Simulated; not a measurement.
# C2H6OSi, SMILES CC[Si]O: vertical energies of changing the electron count

Computed with the program's Python interface.

Run as a notebook:

**Cell 1**
```python
import dft
from ase import Atoms
```

**Cell 2**
```python
def total_energy(molecule, charge=0, unpaired=0):
    calc = molecule.calculation().basis(gaussian="def2-TZVP").functional("B3LYP")
    if charge:
        calc = calc.charge(charge)
    if unpaired:
        calc = calc.spin("collinear", total=unpaired)
    return calc.run(threads=1).report["free_energy_ev"]

atoms = Atoms(["C", "C", "Si", "O", "H", "H", "H", "H", "H", "H"], positions=[
    (0.2022, 1.1268, -0.2707),
    (-0.6204, 0.1124, 0.4977),
    (0.3459, -1.3545, 1.0524),
    (1.1098, -2.2032, -0.1988),
    (0.5868, 0.7489, -1.2176),
    (-0.5141, 2.0077, -0.5681),
    (0.997, 1.5962, 0.3176),
    (-1.0293, 0.608, 1.3704),
    (-1.4429, -0.2248, -0.0796),
    (0.448, -2.4686, -0.9004),
])
geometry = dft.Crystal.molecule_from_ase(atoms)

# total-energy differences at one geometry
parent = total_energy(geometry, 0, 0)
cation = total_energy(geometry, 1, 1)
print(f"E(N)   = {parent:.5f} eV")
print(f"E(N-1) = {cation:.5f} eV  (1 unpaired)")
print(f"vertical ionisation energy {cation - parent:.3f} eV")
```
Output:
```text
E(N)   = -12098.64651 eV
E(N-1) = -12090.80185 eV  (1 unpaired)
vertical ionisation energy 7.845 eV
```

At this unrelaxed geometry removing an electron costs 7.84 eV.

Reading the output:
- Total energies depend on the basis set; only differences at equal settings carry meaning.
- The geometry is a force-field or estimated start, not a minimum of this method, and the basis set is short of its limit. All parts are taken at fixed geometry, without zero-point energy. At an unrelaxed start these energies can be a whole eV from those at the minimum, and a small affinity can change sign.
- b3lyp holds the VWN-RPA fit, as in Gaussian; the form of ORCA and Turbomole is b3lyp5.
- Wall time of the script: 14 s on 1 thread of Arm Neoverse V2, with other jobs on the host, peak memory 0.45 GiB.
